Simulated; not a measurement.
# SiTeS: from a guess to a relaxed structure, part 3 of 3

Where does this trial cell of SiTeS go when cell and atoms are let free?

DFT PBE, scalar-relativistic, plane waves, PAW. Earlier steps stand in the parts before.

## 4. Coarse relaxation, continued

The end of the coarse run is the new start.

input.yaml reads:

```yaml
crystal:
  lattice:
    - [3.5823314852, 0.0, 0.0]
    - [0.0, 3.8921810832, 0.0]
    - [0.0, 0.0, 29.59651856]
  atoms:
    - { symbol: Si, position: [0.0, 0.0, 0.2799719235] }
    - { symbol: Te, position: [0.0, 0.5, 0.3370895991] }
    - { symbol: S, position: [0.5, 0.0, 0.2378363239] }
  periodic: [true, true, false]
basis:
  ecutwfc: 420
kpoints:
  mp_grid: { grid: [6, 4, 1] }
hamiltonian:
  xc: pbe
scf:
  occupations: { method: gaussian, width: 0.1 }
  lower_state_search: "off"
output:
  forces: true
  stress: true
  eigenvalues: true
relax:
  adjacent_minimum: "off"
  f_tol: 0.04
  max_steps: 70
  cell: { stress_2d_tol: 0.16 }
```

The run is started by

```console
> dft run input.yaml --threads 1 --pin off --max-ram 2048MiB --backend cpu --events-out ev --progress --plain --runs-dir out
```

What it wrote:

```text
Warning: RAYON_NUM_THREADS=1 ignored (pool sized by the plan → 1); use --threads N
Engine: dft, aarch64-unknown-linux-gnu
Pseudopotentials: kind: paw
Pseudopotential: Si, paw, valence charge 4, recommended cutoff 420 eV (normal), Si.paw
Pseudopotential: Te, paw, valence charge 16, recommended cutoff 420 eV (normal), Te.paw
Pseudopotential: S, paw, valence charge 6, recommended cutoff 420 eV (normal), S.paw
Functional definition: PBE
  parameter kappa = 0.804
  parameter beta = 0.06672455060314922
  exchange = pbe_x(kappa = kappa, mu = beta*pi^2/3)
  correlation = pbe_c(beta = beta)
Crystal: 3 atoms, lattice volume = 412.667 Å³
Basis set: ecut = 420 eV, 8053 PW (Γ), exchange–correlation on 48×54×400 points (8 copies of the dense FFT grid, shifted against one another)
Bands: 17, of which v1, the nominal top of the filled ones, is band 13 counted from 1 (12 counted from 0)
Symmetry: 4 space group operations
Space group: Pmm2 (ITA 25), of the structure as read, at distance tolerance 7.4e-5 Å
k-points: 12 of 24
Non-local potential: Si, projectors of the file, l = 0: 2, l = 1: 2, l = 2: 2
Non-local potential: Te, projectors of the file, l = 0: 2, l = 1: 2, l = 2: 2, l = 3: 2
Non-local potential: S, projectors of the file, l = 0: 2, l = 1: 2, l = 2: 2
PAW form: soft (Blöchl's): semilocal exchange-correlation on the pseudo side does not see the compensation charge
PAW one-centre angular grid: Si, 110 points (default); XC on 64 Gauss nodes
PAW one-centre angular grid: Te, 590 points (default); XC on 64 Gauss nodes
PAW one-centre angular grid: S, 110 points (default); XC on 64 Gauss nodes
Initial density: superposition of atomic densities (neutral atoms: chi_scale 0, normalization atom), corrected by the library's trained network
Initial wavefunctions: pseudopotential atomic-orbital guess
Functional: x = pbe(κ = 0.804, μ = 0.2195149727645171), c = pbe(β = 0.06672455060314922)
SCF iter   1: F=—  HF=-8518.398954 eV  |F-HF|=—  |Δ(HF+E_count)|=         —  Δρ=2.27e-3  dr2=1.59e-1  ethr=1.77e-3  ⟨swp⟩=12.2  Hψ=1754  notcnv=0
preconditioner: auto → LDOS  [metal: Δε(μ)=0.075 eV  Ē_g=8.989 eV  σ=0.100 eV  W_gap=0.37  n_scr=26 (ndim 8)  ℏωp=7.3 eV  f_vac=0.762  D(μ)=2.10/eV (n_scr^D=8)  β→1.0]
SCF iter   2: F=—  HF=-8518.395010 eV  |F-HF|=—  |Δ(HF+E_count)|=   3.94e-3  Δρ=1.95e-3  dr2=7.69e-2  ethr=6.12e-4  ⟨swp⟩=3.8  Hψ=475  notcnv=0
SCF iter   3: F=—  HF=-8518.385950 eV  |F-HF|=—  |Δ(HF+E_count)|=   9.06e-3  Δρ=5.33e-4  dr2=3.17e-3  ethr=2.96e-4  ⟨swp⟩=2.5  Hψ=340  notcnv=0
SCF iter   4: F=—  HF=-8518.385533 eV  |F-HF|=—  |Δ(HF+E_count)|=   4.16e-4  Δρ=3.09e-4  dr2=5.92e-4  ethr=1.22e-5  ⟨swp⟩=3.2  Hψ=393  notcnv=0
SCF iter   5: F=—  HF=-8518.385516 eV  |F-HF|=—  |Δ(HF+E_count)|=   1.76e-5  Δρ=1.69e-4  dr2=1.99e-4  ethr=2.28e-6  ⟨swp⟩=2.8  Hψ=361  notcnv=0
SCF iter   6: F=—  HF=-8518.385518 eV  |F-HF|=—  |Δ(HF+E_count)|=   1.84e-6  Δρ=7.41e-5  dr2=3.70e-5  ethr=7.64e-7  ⟨swp⟩=2.4  Hψ=294  notcnv=0
SCF iter   7: F=—  HF=-8518.385581 eV  |F-HF|=—  |Δ(HF+E_count)|=   6.31e-5  Δρ=2.05e-5  dr2=2.39e-6  ethr=1.42e-7  ⟨swp⟩=2.3  Hψ=311  notcnv=0
SCF iter   8: F=—  HF=-8518.385582 eV  |F-HF|=—  |Δ(HF+E_count)|=   1.45e-6  Δρ=4.98e-6  dr2=1.40e-7  ethr=9.20e-9  ⟨swp⟩=3.0  Hψ=442  notcnv=0
SCF iter   9: F=-8518.385582 eV  HF=-8518.385582 eV  |F-HF|=2.64e-8  |Δ(HF+E_count)|=   1.44e-7  Δρ=1.36e-6  dr2=8.60e-9  ethr=3.85e-10  ⟨swp⟩=10.9  Hψ=1268  notcnv=0
SCF 1 converged in 9 iterations: F = -8518.385582 eV  dr2 = 8.60e-9
relax step   1: F+E_penalty+E_count = -8518.38558235 eV  Δ(F+E_penalty+E_count) = +0.000e0 eV  max|allowed force component| = 1.668e-1 eV/Å  Δτ_max = 0.0000 Å  P = -0.154 N/m  Ω = 412.667 Å³  fix = [c, alpha, beta]  reactions: c -0.000 N/m  (9 SCF iters, dr2 threshold 1.00e-7 eV, accepted)
Crystal: 3 atoms, lattice volume = 411.115 Å³
Basis set: ecut = 420 eV, 8029 PW (Γ), exchange–correlation on 48×54×400 points (8 copies of the dense FFT grid, shifted against one another)
Initial density: handed on by an earlier stage of this run
Initial wavefunctions: those handed on with the density
iter 1 solved again at ethr=8.43e-6 eV; its pass at ethr=3.10e-3 eV (dr2=2.19e-3 eV) is discarded
SCF iter   1: F=—  HF=-8518.387484 eV  |F-HF|=—  |Δ(HF+E_count)|=         —  Δρ=4.27e-4  dr2=2.18e-3  ethr=8.43e-6  ⟨swp⟩=2.9  Hψ=1580  notcnv=0
preconditioner: auto → LDOS  [metal: Δε(μ)=0.057 eV  Ē_g=8.997 eV  σ=0.100 eV  W_gap=0.31  n_scr=26 (ndim 8)  ℏωp=7.3 eV  f_vac=0.764  D(μ)=2.11/eV (n_scr^D=8)  β→1.0]
SCF iter   2: F=—  HF=-8518.387311 eV  |F-HF|=—  |Δ(HF+E_count)|=   1.73e-4  Δρ=1.21e-4  dr2=3.01e-4  ethr=8.37e-6  ⟨swp⟩=1.2  Hψ=207  notcnv=0
SCF iter   3: F=—  HF=-8518.387300 eV  |F-HF|=—  |Δ(HF+E_count)|=   1.10e-5  Δρ=6.71e-5  dr2=4.77e-5  ethr=1.16e-6  ⟨swp⟩=2.8  Hψ=357  notcnv=0
SCF iter   4: F=—  HF=-8518.387354 eV  |F-HF|=—  |Δ(HF+E_count)|=   5.40e-5  Δρ=1.46e-5  dr2=2.39e-6  ethr=1.84e-7  ⟨swp⟩=2.2  Hψ=344  notcnv=0
SCF iter   5: F=-8518.387355 eV  HF=-8518.387355 eV  |F-HF|=1.31e-7  |Δ(HF+E_count)|=   2.84e-7  Δρ=5.25e-6  dr2=1.81e-7  ethr=1.15e-9  ⟨swp⟩=12.2  Hψ=1341  notcnv=0
SCF 2 converged in 5 iterations: F = -8518.387355 eV  dr2 = 1.81e-7
relax step   2: F+E_penalty+E_count = -8518.38735475 eV  Δ(F+E_penalty+E_count) = -1.772e-3 eV  max|allowed force component| = 5.889e-2 eV/Å  Δτ_max = 0.0116 Å  P = +0.017 N/m  Ω = 411.115 Å³  energy of the carried Pulay correction = +3.080e-5 eV  fix = [c, alpha, beta]  reactions: c +0.000 N/m  (5 SCF iters, dr2 threshold 3.00e-7 eV, accepted)
Crystal: 3 atoms, lattice volume = 410.026 Å³
Basis set: ecut = 420 eV, 8017 PW (Γ), exchange–correlation on 48×54×400 points (8 copies of the dense FFT grid, shifted against one another)
iter 1 solved again at ethr=1.73e-6 eV; its pass at ethr=3.10e-3 eV (dr2=4.49e-4 eV) is discarded
SCF iter   1: F=—  HF=-8518.387557 eV  |F-HF|=—  |Δ(HF+E_count)|=         —  Δρ=2.31e-4  dr2=4.57e-4  ethr=1.73e-6  ⟨swp⟩=4.0  Hψ=1670  notcnv=0
preconditioner: auto → LDOS  [metal: Δε(μ)=0.065 eV  Ē_g=8.981 eV  σ=0.100 eV  W_gap=0.35  n_scr=26 (ndim 8)  ℏωp=7.3 eV  f_vac=0.763  D(μ)=2.07/eV (n_scr^D=8)  β→1.0]
SCF iter   2: F=—  HF=-8518.387498 eV  |F-HF|=—  |Δ(HF+E_count)|=   5.85e-5  Δρ=6.85e-5  dr2=6.80e-5  ethr=1.73e-6  ⟨swp⟩=2.6  Hψ=304  notcnv=0
SCF iter   3: F=—  HF=-8518.387569 eV  |F-HF|=—  |Δ(HF+E_count)|=   7.08e-5  Δρ=5.97e-5  dr2=4.83e-5  ethr=2.61e-7  ⟨swp⟩=3.3  Hψ=413  notcnv=0
SCF iter   4: F=—  HF=-8518.387561 eV  |F-HF|=—  |Δ(HF+E_count)|=   8.53e-6  Δρ=1.01e-5  dr2=1.88e-6  ethr=1.86e-7  ⟨swp⟩=2.0  Hψ=272  notcnv=0
SCF iter   5: F=-8518.387561 eV  HF=-8518.387561 eV  |F-HF|=4.67e-8  |Δ(HF+E_count)|=   5.32e-7  Δρ=4.44e-6  dr2=1.88e-7  ethr=8.34e-10  ⟨swp⟩=8.5  Hψ=1358  notcnv=0
SCF 3 converged in 5 iterations: F = -8518.387561 eV  dr2 = 1.88e-7
relax step   3: F+E_penalty+E_count = -8518.38756113 eV  Δ(F+E_penalty+E_count) = -2.064e-4 eV  max|allowed force component| = 2.796e-2 eV/Å  Δτ_max = 0.0091 Å  P = +0.002 N/m  Ω = 410.026 Å³  energy of the carried Pulay correction = +5.247e-5 eV  fix = [c, alpha, beta]  reactions: c +0.000 N/m  (5 SCF iters, dr2 threshold 2.17e-7 eV, accepted)
Initial wavefunctions: pseudopotential atomic-orbital guess (no wavefunctions were taken with the density)
iter 1 solved again at ethr=2.97e-6 eV; its pass at ethr=3.10e-3 eV (dr2=7.72e-4 eV) is discarded
SCF iter   1: F=—  HF=-8518.387451 eV  |F-HF|=—  |Δ(HF+E_count)|=         —  Δρ=4.81e-6  dr2=2.30e-7  ethr=2.97e-6  ⟨swp⟩=4.1  Hψ=2383  notcnv=0
eigensolver tolerance schedule: the retry pair's looser diagonalisation over-reported the residual by 3355.88 of it (diagonalisation noise at an unbounded share of the residual, at the tolerance the schedule requests for it); recorded, not acted on — ethr = c·dr2/N_el stays at c = 1.0e-1
preconditioner: auto → LDOS  [metal: Δε(μ)=0.072 eV  Ē_g=8.981 eV  σ=0.100 eV  W_gap=0.38  n_scr=26 (ndim 8)  ℏωp=7.3 eV  f_vac=0.763  D(μ)=2.07/eV (n_scr^D=8)  β→1.0]
SCF iter   2: F=—  HF=-8518.387514 eV  |F-HF|=—  |Δ(HF+E_count)|=   6.26e-5  Δρ=4.77e-6  dr2=2.12e-7  ethr=8.85e-10  ⟨swp⟩=4.7  Hψ=600  notcnv=0
SCF iter   3: F=—  HF=-8518.387514 eV  |F-HF|=—  |Δ(HF+E_count)|=   8.75e-9  Δρ=1.04e-6  dr2=4.40e-9  ethr=8.17e-10  ⟨swp⟩=2.0  Hψ=355  notcnv=0
SCF iter   4: F=—  HF=-8518.387514 eV  |F-HF|=—  |Δ(HF+E_count)|=   9.83e-9  Δρ=6.90e-7  dr2=2.93e-9  ethr=1.69e-11  ⟨swp⟩=3.0  Hψ=447  notcnv=0
SCF iter   5: F=—  HF=-8518.387514 eV  |F-HF|=—  |Δ(HF+E_count)|=   1.02e-9  Δρ=2.06e-7  dr2=2.02e-10  ethr=1.13e-11  ⟨swp⟩=3.0  Hψ=424  notcnv=0
SCF iter   6: F=-8518.387514 eV  HF=-8518.387514 eV  |F-HF|=8.79e-10  |Δ(HF+E_count)|=  7.44e-10  Δρ=1.11e-7  dr2=8.29e-11  ethr=1.00e-12  ⟨swp⟩=11.1  Hψ=1224  notcnv=0
SCF 4 converged in 6 iterations: F = -8518.387514 eV  dr2 = 8.29e-11
relax step   4: F+E_penalty+E_count = -8518.38751358 eV  Δ(F+E_penalty+E_count) = +4.756e-5 eV  max|allowed force component| = 2.791e-2 eV/Å  Δτ_max = 0.0000 Å  P = +0.002 N/m  Ω = 410.026 Å³  fix = [c, alpha, beta]  reactions: c +0.000 N/m  stress off target by 3.13e-2 N/m on what of the cell is left free  SCF on the basis re-selected at this cell (its energy is not comparable with the rows above)  (6 SCF iters)
basis re-selected at this cell: Δ(F+E_penalty+E_count) = +4.756e-5 eV, ΔP = -0.000 N/m vs the last step (what re-selecting the basis moved, of the pressure what is left beyond the Pulay correction that the steps carried, after the strain that the cell walked since its last selection, with what the two solves' SCF thresholds leave and, on support functions, any second-order correction that the steps lacked; it is no measure of the basis error at this ecutwfc). This SCF's stress stands 3.13e-2 N/m from its target on what of the cell is left free (relax.cell.stress_2d_tol is 1.60e-1 N/m) and its largest allowed force component is 2.79e-2 eV/Å (relax.f_tol is 4.00e-2 eV/Å): within both
SCF converged after 6 iterations
Free energy (F): -8518.387514 eV
Harris-Foulkes:  -8518.387514 eV  (|F-HF|=8.79e-10)
Internal energy: -8518.377170 eV  (E = F + TS)
E sigma→0 (E₀):  -8518.382342 eV
Entropy (-TS):   -0.010344 eV (-3.448 meV/atom)
Fermi energy:    -4.043633 eV
--- Per-component energies (eV) ---
  E_band       = -586.631641
  E_kinetic    = 326.799950
  E_local      = -27497.534926  (includes V_loc(G=0)·N_el)
  E_nonlocal   = -256.514400
  E_hartree    = 13732.530661
  E_xc         = -275.617675
  E_vxc        = -236.925735  (∫ρ·V_xc dr)
  E_paw        = -5775.312987  (= ΣΔE_a)
  E_vpaw       = -387.518003  (= ΣTr[D̂ρ^β])
  E_aug_tail   = -0.000176  (compensation charges beyond the density's cutoff)
  E_ewald      = 11227.272384
  E_smearing   = -0.010344  (= −TS)
  E_closure    = -0.000000  (closes the sum)
  Σ components = -8518.387514   (vs F -8518.387514, Δ=0.00e0)
--- Forces (eV/Å), atoms counted from 1 ---
  atom   1  Si     0.00000000     0.00000000     0.00355468
  atom   2  Te    -0.00000000     0.00000000    -0.02791396
  atom   3  S      0.00000000     0.00000000     0.02435849
  max |Σ_I F_I| component: 7.93e-7 eV/Å
--- 2D stress c σ (N/m, compression-positive) ---
        0.031346       0.000000      -0.000000
        0.000000      -0.027894      -0.000000
       -0.000000      -0.000000       0.000000
  P = ½ c Tr σ = 0.0017 N/m
--- Band table (eV; the first three rows and the last of 12) ---
  k-point 0: bands = ["-41.6262", "-41.6252", "-41.5139", "-41.4666", "-41.4592", "-19.1906", "-16.8247", "-10.8084", "-8.9455", "-8.1076", "-7.2605", "-6.0219", "-4.3337", "-4.0923", "-3.8479", "-1.0877", "-0.5229"]
  k-point 1: bands = ["-41.6263", "-41.6231", "-41.5145", "-41.4665", "-41.4587", "-19.0096", "-16.5463", "-11.3736", "-9.2909", "-8.8623", "-7.6320", "-6.6566", "-4.0200", "-3.9977", "-2.0036", "-1.0924", "-0.0151"]
  k-point 2: bands = ["-41.6272", "-41.6201", "-41.5152", "-41.4665", "-41.4582", "-18.8140", "-16.1547", "-12.4429", "-9.4626", "-8.7759", "-8.1433", "-6.7511", "-4.2035", "-3.5959", "-2.2425", "-0.6792", "-0.6690"]
  k-point 11: bands = ["-41.6269", "-41.6194", "-41.5194", "-41.4705", "-41.4424", "-17.7261", "-15.3326", "-13.8901", "-10.0075", "-8.5822", "-8.2605", "-7.7536", "-6.9714", "-3.4335", "-2.6452", "-2.2686", "0.3796"]
--- Relaxed structure (3 steps of the walk, 3 accepted, 1 SCFs on fresh bases) ---
  F+E_penalty+E_count = -8518.38751358 eV   max|allowed force component| = 2.791e-2 eV/Å   (the final SCF, on the basis selected at the relaxed cell)
  cell:  # Å, volume = 410.0265 Å³
    - [3.561156462649336, 9.742333470846836e-20, 1.0433914137719445e-81]
    - [1.0584985280707282e-19, 3.8902742617693638, -5.145526212656337e-97]
    - [8.620294763515424e-81, -3.912707523069382e-96, 29.59651856]
  atoms:
    - { symbol: Si, position: [-1.9675911244528494e-19, 9.922176515812034e-36, 0.2804009456972737] }
    - { symbol: Te, position: [-9.845632124880794e-22, 0.5, 0.33709174588480467] }
    - { symbol: S, position: [0.49999999999999994, -2.3321807920314184e-34, 0.23740515491792166] }
```

It took 44 s on 1 thread of Arm Neoverse V1, shared host; peak memory 0.5 GiB.

Step by step:

| step | energy from step 1 (eV/cell) | largest force component (eV/Å) | area (Å²) |
| --- | --- | --- | --- |
| 1 | 0.0000 | 0.1668 | 13.943 |
| 2 | -0.0018 | 0.0589 | 13.891 |
| 3 | -0.0020 | 0.0280 | 13.854 |
| 4 | -0.0019 | 0.0279 | 13.854 |

Step 1 is the start. The plane-wave basis is chosen anew at step 4, where the geometry repeats and the energy can jump.

```csv
,before,after
a (Å),3.582,3.561
b (Å),3.892,3.890
γ (°),90.0,90.0
area (Å²/atom),4.65,4.62
thickness between outermost nuclei (Å),2.94,2.95
shortest distance (Å),2.183,2.189
layer group,pmm2 (No. 23),pmm2 (No. 23)
```

## 5. Full relaxation

The end of the coarse run is the new start.

input.yaml reads:

```yaml
crystal:
  lattice:
    - [3.5611564626, 0.0, 0.0]
    - [0.0, 3.8902742618, 0.0]
    - [0.0, 0.0, 29.59651856]
  atoms:
    - { symbol: Si, position: [0.0, 0.0, 0.2804009457] }
    - { symbol: Te, position: [0.0, 0.5, 0.3370917459] }
    - { symbol: S, position: [0.5, 0.0, 0.2374051549] }
  periodic: [true, true, false]
basis:
  ecutwfc: 420
kpoints:
  mp_grid: { grid: [14, 12, 1] }
hamiltonian:
  xc: pbe
scf:
  occupations: { method: gaussian, width: 0.1 }
output:
  forces: true
  stress: true
  eigenvalues: true
  write_density: true
  write_potential: true
  elf: true
  volumetric_format: npy
relax:
  adjacent_minimum: "off"
  f_tol: 0.01
  max_steps: 80
  cell: { stress_2d_tol: 0.02 }
```

The run is started by

```console
> dft run input.yaml --threads 1 --pin off --max-ram 2048MiB --backend cpu --events-out ev --progress --plain --runs-dir out
```

What it wrote (excerpt; [...] marks lines left out):

```text
Warning: RAYON_NUM_THREADS=1 ignored (pool sized by the plan → 1); use --threads N
[...]
[... 5 set-up lines as earlier in the session ...]
[...]
Crystal: 3 atoms, lattice volume = 410.026 Å³
Basis set: ecut = 420 eV, 8017 PW (Γ), exchange–correlation on 48×54×400 points (8 copies of the dense FFT grid, shifted against one another)
[...]
WARN: The output density's exchange-correlation potential varies sharply where the density is thin. Do not read a vacuum level from v_tot or v_xc, or from such a field of the output density. On a cell that repeats whose density bears no net charge and no dipole along the vacuum's axis use [...]
  F+E_penalty+E_count = -8518.40130685 eV   max|allowed force component| = 5.081e-3 eV/Å   (the final SCF, on the basis selected at the relaxed cell)
  cell:  # Å, volume = 406.2831 Å³
    - [3.5638803870449802, 1.9544895953172323e-18, -9.844164979788068e-83]
    - [2.1351211741107304e-18, 3.8518113381035364, -5.132127395386469e-97]
    - [-8.181415632585904e-82, -3.904431756941484e-96, 29.59651856]
  atoms:
    - { symbol: Si, position: [-1.1389542857410474e-19, -2.660962378084793e-34, 0.28064782034372143] }
    - { symbol: Te, position: [2.0987664672861953e-20, 0.49999999999999994, 0.3370462539754906] }
    - { symbol: S, position: [0.5, -3.3703774026776627e-34, 0.23720377218078792] }
```

Wall time 4.6 min (1 thread of Arm Neoverse V1, shared host); peak memory 0.73 GiB.

Step by step:

```csv
step,energy from step 1 (eV/cell),largest force component (eV/Å),area (Å²)
1,0.0000,0.2355,13.854
2,-0.0030,0.0819,13.785
3,-0.0041,0.0466,13.718
4,-0.0042,0.0052,13.727
5,-0.0041,0.0051,13.727
```

Step 1 is the start. The plane-wave basis is chosen anew at step 5, where the geometry repeats and the energy can jump.

|  | before | after |
| --- | --- | --- |
| a (Å) | 3.561 | 3.564 |
| b (Å) | 3.890 | 3.852 |
| γ (°) | 90.0 | 90.0 |
| area (Å²/atom) | 4.62 | 4.58 |
| thickness between outermost nuclei (Å) | 2.95 | 2.95 |
| shortest distance (Å) | 2.189 | 2.197 |
| layer group | pmm2 (No. 23) | pmm2 (No. 23) |

Density in a lattice plane of the grid's cell (edges 3.56 and 29.60 Å, at 1.000 of the third edge), which holds Si and S.

Ten even steps from ' ' (0.00 e/Å³) to '@' (1.14 e/Å³):
```
            
            
            
            
            
            
            
            
            
            
            
            
            
::::..  ..::
::==@@**@@==
    ..--..  
            
            
            
            
```
Columns run along the first of these edges and rows up along the second, over one cell in 6 and 20 even steps from the bottom left corner. Atoms in the plane (fractional): Si at (1.00, 0.28), S at (0.50, 0.24).

ELF in the same plane.

Values, 12 rows by 6 columns:
```
0.00 0.00 0.00 0.00 0.00 0.00
0.00 0.00 0.00 0.00 0.00 0.00
0.00 0.00 0.00 0.00 0.00 0.00
0.00 0.00 0.00 0.00 0.00 0.00
0.00 0.00 0.00 0.00 0.00 0.00
0.00 0.00 0.00 0.00 0.00 0.00
0.00 0.00 0.00 0.00 0.00 0.00
0.20 0.16 0.06 0.01 0.06 0.16
0.47 0.79 0.82 0.20 0.82 0.79
0.00 0.03 0.19 0.30 0.19 0.03
0.00 0.00 0.00 0.00 0.00 0.00
0.00 0.00 0.00 0.00 0.00 0.00
```
Columns run along the first of these edges and rows up along the second, over one cell in 6 and 12 even steps from the bottom left corner. Atoms in the plane (fractional): Si at (1.00, 0.28), S at (0.50, 0.24).

Both are smooth fields of the valence electrons: close to the nuclei they are not physical.

The highest ELF values outside the cores: 0.94 beside S, off the lines to its neighbours, 0.8 Å from S; 0.90 on the Si–Te line, 0.9 Å from Si; 0.87 on the Si–S line, 0.9 Å from Si.

## 6. Changed: symmetry.detect false

input.yaml reads:

```yaml
crystal:
  lattice:
    - [3.563880387, 0.0, 0.0]
    - [0.0, 3.8518113381, 0.0]
    - [0.0, 0.0, 29.59651856]
  atoms:
    - { symbol: Si, position: [0.0, 0.0, 0.2806478203] }
    - { symbol: Te, position: [0.0, 0.5, 0.337046254] }
    - { symbol: S, position: [0.5, 0.0, 0.2372037722] }
  periodic: [true, true, false]
  symmetry: { detect: false }
basis:
  ecutwfc: 420
kpoints:
  mp_grid: { grid: [14, 12, 1] }
hamiltonian:
  xc: pbe
scf:
  occupations: { method: gaussian, width: 0.1 }
output:
  forces: true
  eigenvalues: true
  stress: true
```

The run is started by

```console
> dft run input.yaml --threads 1 --pin off --max-ram 2048MiB --backend cpu --events-out ev --progress --plain --runs-dir out
```

What it wrote (excerpt; [...] marks lines left out):

```text
Warning: RAYON_NUM_THREADS=1 ignored (pool sized by the plan → 1); use --threads N
[...]
[... 5 set-up lines as earlier in the session ...]
[...]
Crystal: 3 atoms, lattice volume = 406.283 Å³
[...]
--- 2D stress c σ (N/m, compression-positive) ---
       -0.010521      -0.000000       0.000000
       -0.000000      -0.010965      -0.000000
        0.000000       0.000000       0.000000
  P = ½ c Tr σ = -0.0107 N/m
--- Band table (eV; the first three rows and the last of 86) ---
  k-point 0: bands = ["-41.5530", "-41.5526", "-41.4209", "-41.3663", "-41.3564", "-19.1874", "-16.8243", "-10.8000", "-8.9182", "-8.0277", "-7.2598", "-5.9492", "-4.3282", "-4.0856", "-3.7409", "-1.0593", "-0.4288"]
[...]
  ° read free of the cell's end (the report's vacuum.weakly_bound_levels)
```

Run time: 66 s. Hardware: 1 thread of Arm Neoverse V1, shared host; peak memory 0.82 GiB.

| run | ending | energy change | gap (eV) | force (eV/Å) | cycles | time |
| --- | --- | --- | --- | --- | --- | --- |
| step 5 | converged | 0 | 0.00 | 0.01 | - | 4.6 min |
| variant | converged | 0.0 meV/atom | 0.00 | 0.01 | 8 | 66 s |

Same state: the changed use of symmetry leaves the energy within 0.5 meV/atom.

## 7. Results

This closing draws on all 3 parts. Changes of volume or cell count from the first structure of part 1.

```
                              quantity                                value
symmetry at the end (tolerance 0.05 Å)            layer group pmm2 (No. 23)
                          relaxed cell  a = 3.564 Å, b = 3.852 Å, γ = 90.0°
                                  area                         4.58 Å²/atom
    thickness between outermost nuclei                               2.95 Å
              energy over the elements                        -0.19 eV/atom
                       gap on the mesh                         none (metal)
```

The layer group pmm2 (No. 23) is kept, and the area per atom shrinks by 12.5 % from the first guess. It lies below the elements, which doesn't yet make it stable: competing phases were not computed in this session. No finished test with a distortion of lower symmetry is shown, so the end may be a saddle point. These runs have no spin-orbit coupling; with Te it would split and shift bands.
